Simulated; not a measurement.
# LuNiC2 (Cm): which magnetic order lies lowest

Which of a few magnetic orders of LuNiC2 (Cm) is lowest at one geometry?

Program: an electronic-structure code. Level of theory: DFT PBE, scalar-relativistic, plane waves, PAW. These are calculated values, not measurements.

## 1. The system as given

It takes space group Cm (No. 8, monoclinic). The conventional cell has a = 7.470 Å, b = 6.979 Å, c = 3.734 Å, α = 90.00°, β = 105.98°, γ = 90.00°. Lu (site symmetry m) has 8 C at 2.59 to 2.63 Å and 6 Ni at 2.90 to 2.92 Å as nearest neighbours. Lu (site symmetry m) has 8 C at 2.59 to 2.62 Å and 6 Ni at 2.91 to 2.93 Å as nearest neighbours. Ni (site symmetry 1) is surrounded by 4 C at 1.92 to 1.98 Å. C (site symmetry 1) is surrounded by 1 C at 1.38 Å and 2 Ni at 1.92 to 1.98 Å.

Structure file:

```
CELL_PARAMETERS angstrom
3.73508 -3.48960 0.01129
3.73508 3.48960 0.01129
-1.03884 0.00000 3.58620
ATOMIC_POSITIONS crystal
Lu 0.49688 0.49688 0.99652
Lu 0.99894 0.99894 0.99861
Ni 0.94037 0.44436 0.60883
Ni 0.44436 0.94037 0.60883
C 0.17344 0.67581 0.45192
C 0.67581 0.17344 0.45192
C 0.02085 0.52116 0.14438
C 0.52116 0.02085 0.14438
```

An earlier run at PBE left this cell at 11.696 Å³/atom and 0.01 GPa (4×4×6 mesh).

## 2. Antiferromagnetic, in the cell as typed

Input file input.yaml:

```yaml
crystal:
  lattice:
    - [3.7350803615, -3.4895995582, 0.011285994]
    - [3.7350803615, 3.4895995582, 0.011285994]
    - [-1.0388440949, 0.0, 3.5861993475]
  atoms:
    - { symbol: Lu, position: [0.4968775812, 0.4968775812, 0.9965212451] }
    - { symbol: Lu, position: [-0.0010594587, -0.0010594587, -0.0013932605] }
    - { symbol: Ni, position: [0.9403674227, 0.4443558678, 0.6088330422], spin: 0.8 }
    - { symbol: Ni, position: [0.4443558678, 0.9403674227, 0.6088330422], spin: -0.8 }
    - { symbol: C, position: [0.1734369084, 0.6758095234, 0.4519190511] }
    - { symbol: C, position: [0.6758095234, 0.1734369084, 0.4519190511] }
    - { symbol: C, position: [0.0208478087, 0.5211643465, 0.1443839144] }
    - { symbol: C, position: [0.5211643465, 0.0208478087, 0.1443839144] }
basis:
  ecutwfc: 300
  ecutrho_ratio: 4
kpoints:
  mp_grid: { grid: [4, 4, 6] }
hamiltonian:
  xc: pbe
scf:
  occupations: { method: gaussian, width: 0.05 }
  lower_state_search: "off"
output:
  forces: true
  stress: true
  eigenvalues: true
  populations: true
magnetization:
  spin_polarized: true
```

Launch:

```bash
$ dft run input.yaml --threads 2 --pin off --max-ram 5120MiB --backend cpu --events-out ev --progress --plain --runs-dir out
```

The log of the run, cut to the lines that bear on the results:

```text
Warning: basis.ecutwfc = 300 eV is below the records' recommended 420 eV, and the density's cutoff is lower with it unless basis.ecutrho_ratio is high enough to keep the records' density cutoff: compare with a run at a higher cutoff
Warning: basis.ecutrho_ratio = 4 (ecutrho = 1200 eV) is below the records' recommended 1680 eV
Warning: RAYON_NUM_THREADS=2 ignored (pool sized by the plan → 2); use --threads N
Lu: projections on atomic orbitals take those of the free atom [Kr 4d10] 4f14 5s2 5p6 5d1 6s2, of charge +0.00 (hamiltonian.pseudopotentials.projection_atoms); the dataset's partial waves leave at most 5.1e-5 of an orbital's norm unspanned inside its sphere
[...]
Pseudopotentials: kind: paw
Pseudopotential: Lu, paw, valence charge 25, recommended cutoff 420 eV (normal), Lu.paw
Pseudopotential: Ni, paw, valence charge 18, recommended cutoff 420 eV (normal), Ni.paw
Pseudopotential: C, paw, valence charge 4, recommended cutoff 420 eV (normal), C.paw
Functional definition: PBE
[...]
Crystal: 8 atoms, lattice volume = 93.566 Å³
Basis set: ecut = 300 eV, 1099 PW (Γ), exchange–correlation on 60×60×48 points (8 copies of the dense FFT grid, shifted against one another)
Bands: 63, of which v1, the nominal top of the filled ones, is band 51 counted from 1 (50 counted from 0)
Symmetry: 1 space group operations
Space group: P1 (ITA 1), of the structure as read, at distance tolerance 4.5e-5 Å
Magnetic group: BNS 8.34 (UNI 41), of the structure as read, at distance tolerance 4.5e-5 Å
k-points: 52 of 96 (time reversal used)
[...]
Starting moments: Σ|m| = 1.6 μB on 2 of 8 sites
Starting magnetic order: altermagnet, d-wave, bulk spin-momentum locking; spin-degenerate plane through Γ normal to [1 -1 0] of the run's lattice
[...]
WARN: the starting moments were not kept: the SCF closed with an absolute magnetisation of 7.0e-6 μB, where they sum to 1.6 μB in size (2 sites). That is at most 0.1 of that sum. Measured as dr2_m measures the in/out step, that magnetisation stands 1.0e-11 eV from none, at or under the [...]
SCF converged after 22 iterations
Magnetization: -0.0000 μB (51.0000 up, 51.0000 down)
Absolute magnetization: 0.0000 μB (∫|ρ↑−ρ↓|, with the PAW one-centre terms)
Spin contamination: 0.0000 ħ² per cell (⟨S²⟩ above its minimum at these occupations)
[...]
Free energy (F): -42149.285816 eV
[...]
E sigma→0 (E₀):  -42149.284903 eV
Entropy (-TS):   -0.001825 eV (-0.228 meV/atom)
Fermi energy:    16.414519 eV
[...]
--- Forces (eV/Å), atoms counted from 1 ---
  atom   1  Lu    -0.00006592    -0.00000189     0.00008593
  atom   2  Lu    -0.00007679     0.00000190    -0.00021658
  atom   3  Ni     0.00029023     0.00039496     0.00047818
  atom   4  Ni     0.00029066    -0.00039486     0.00047838
  atom   5  C      0.00033829    -0.00004118     0.00048041
  atom   6  C      0.00033549     0.00004120     0.00048212
  atom   7  C     -0.00055613    -0.00012806    -0.00089205
  atom   8  C     -0.00055790     0.00012797    -0.00089385
[...]
--- Stress (GPa, compression-positive) ---
        0.001641       0.000000       0.007564
        0.000000       0.025255       0.000000
        0.007564       0.000000       0.000732
  P = ⅓ Tr σ = 0.0092 GPa (0.092 kbar)
--- Band table (eV; the first three rows and the last of 104) ---
[...]
--- Löwdin populations: 8 sites ---
  site symbol       q [e]    m [muB]
     0     Lu     24.5053     0.0000
     1     Lu     24.5060     0.0000
     2     Ni     17.2970    -0.0000
     3     Ni     17.2970     0.0000
     4      C      4.5045     0.0000
     5      C      4.5045    -0.0000
     6      C      4.5054    -0.0000
     7      C      4.5054     0.0000
  spilling = 0.003675 (of n_electrons = 102.000000)
```

Wall time 49 s (2 threads of Arm Neoverse V2, shared host); peak memory 0.54 GiB.

Read off: volume 11.696 Å³/atom, pressure 0.01 GPa, a metal on this mesh, no moment left.

In this order, neighbours among magnetic atoms: 0 of 1 parallel, 2 of 5 parallel (shell by shell, nearest first).

## 3. Ferromagnetic, larger cell

Input file input.yaml:

```yaml
crystal:
  lattice:
    - [3.7350803615, -3.4895995582, 0.011285994]
    - [3.7350803615, 3.4895995582, 0.011285994]
    - [-2.0776881897, 0.0, 7.1723986949]
  atoms:
    - { symbol: Lu, position: [0.4968775812, 0.4968775812, 0.4982606225] }
    - { symbol: Lu, position: [-0.0010594587, -0.0010594587, -0.0006966303] }
    - { symbol: Ni, position: [0.9403674227, 0.4443558678, 0.3044165211], spin: 0.8 }
    - { symbol: Ni, position: [0.4443558678, 0.9403674227, 0.3044165211], spin: 0.8 }
    - { symbol: C, position: [0.1734369084, 0.6758095234, 0.2259595255] }
    - { symbol: C, position: [0.6758095234, 0.1734369084, 0.2259595255] }
    - { symbol: C, position: [0.0208478087, 0.5211643465, 0.0721919572] }
    - { symbol: C, position: [0.5211643465, 0.0208478087, 0.0721919572] }
    - { symbol: Lu, position: [0.4968775812, 0.4968775812, 0.9982606225] }
    - { symbol: Lu, position: [-0.0010594587, -0.0010594587, 0.4993033697] }
    - { symbol: Ni, position: [0.9403674227, 0.4443558678, 0.8044165211], spin: 0.8 }
    - { symbol: Ni, position: [0.4443558678, 0.9403674227, 0.8044165211], spin: 0.8 }
    - { symbol: C, position: [0.1734369084, 0.6758095234, 0.7259595255] }
    - { symbol: C, position: [0.6758095234, 0.1734369084, 0.7259595255] }
    - { symbol: C, position: [0.0208478087, 0.5211643465, 0.5721919572] }
    - { symbol: C, position: [0.5211643465, 0.0208478087, 0.5721919572] }
basis:
  ecutwfc: 300
  ecutrho_ratio: 4
kpoints:
  mp_grid: { grid: [4, 4, 2] }
hamiltonian:
  xc: pbe
scf:
  occupations: { method: gaussian, width: 0.05 }
  lower_state_search: "off"
output:
  forces: true
  stress: true
  eigenvalues: true
  populations: true
magnetization:
  spin_polarized: true
```

Launch:

```bash
$ dft run input.yaml --threads 2 --pin off --max-ram 5120MiB --backend cpu --events-out ev --progress --plain --runs-dir out
```

The log of the run, cut to the lines that bear on the results:

```text
Warning: basis.ecutwfc = 300 eV is below the records' recommended 420 eV, and the density's cutoff is lower with it unless basis.ecutrho_ratio is high enough to keep the records' density cutoff: compare with a run at a higher cutoff
Warning: basis.ecutrho_ratio = 4 (ecutrho = 1200 eV) is below the records' recommended 1680 eV
Warning: RAYON_NUM_THREADS=2 ignored (pool sized by the plan → 2); use --threads N
Lu: projections on atomic orbitals take those of the free atom [Kr 4d10] 4f14 5s2 5p6 5d1 6s2, of charge +0.00 (hamiltonian.pseudopotentials.projection_atoms); the dataset's partial waves leave at most 5.1e-5 of an orbital's norm unspanned inside its sphere
[...]
Pseudopotentials: kind: paw
Pseudopotential: Lu, paw, valence charge 25, recommended cutoff 420 eV (normal), Lu.paw
Pseudopotential: Ni, paw, valence charge 18, recommended cutoff 420 eV (normal), Ni.paw
Pseudopotential: C, paw, valence charge 4, recommended cutoff 420 eV (normal), C.paw
Functional definition: PBE
[...]
Crystal: 16 atoms, lattice volume = 187.133 Å³
Basis set: ecut = 300 eV, 2213 PW (Γ), exchange–correlation on 60×60×90 points (8 copies of the dense FFT grid, shifted against one another)
[...]
WARN: the starting moments were not kept: the SCF closed with an absolute magnetisation of 8.0e-6 μB, where they sum to 3.2 μB in size (4 sites). That is at most 0.1 of that sum. Measured as dr2_m measures the in/out step, that magnetisation stands 1.6e-11 eV from none, at or under the [...]
  atom   2  Lu     0.00795746     0.00000000    -0.01393765
  atom   3  Ni    -0.04174700    -0.00822010    -0.00549122
  atom   4  Ni    -0.04174700     0.00822010    -0.00549122
  atom   5  C      0.01640162    -0.01300659    -0.01646623
  atom   6  C      0.01640162     0.01300659    -0.01646623
  atom   7  C      0.01946519     0.00010420     0.03042186
  atom   8  C      0.01946519    -0.00010420     0.03042186
[...]
--- Stress (GPa, compression-positive) ---
       -0.013427       0.000000      -0.111882
        0.000000      -0.019761      -0.000000
       -0.111882      -0.000000      -0.005184
  P = ⅓ Tr σ = -0.0128 GPa (-0.128 kbar)
--- Band table (eV; the first three rows and the last of 28) ---
[...]
--- Löwdin populations: 16 sites ---
  site symbol       q [e]    m [muB]
     0     Lu     24.5076     0.0000
     1     Lu     24.5079     0.0000
     2     Ni     17.2969    -0.0000
     3     Ni     17.2969    -0.0000
     4      C      4.5038     0.0000
     5      C      4.5038     0.0000
     6      C      4.5044     0.0000
     7      C      4.5044     0.0000
     8     Lu     24.5076     0.0000
     9     Lu     24.5079     0.0000
    10     Ni     17.2969    -0.0000
    11     Ni     17.2969    -0.0000
    12      C      4.5038     0.0000
    13      C      4.5038     0.0000
    14      C      4.5044     0.0000
    15      C      4.5044     0.0000
  spilling = 0.003671 (of n_electrons = 204.000000)
```

It took 53 s on 2 threads of Arm Neoverse V2, shared host; peak memory 0.64 GiB.

Result: volume 11.696 Å³/atom, pressure -0.01 GPa, metallic, no moment left.

[end of part 1 of 2]
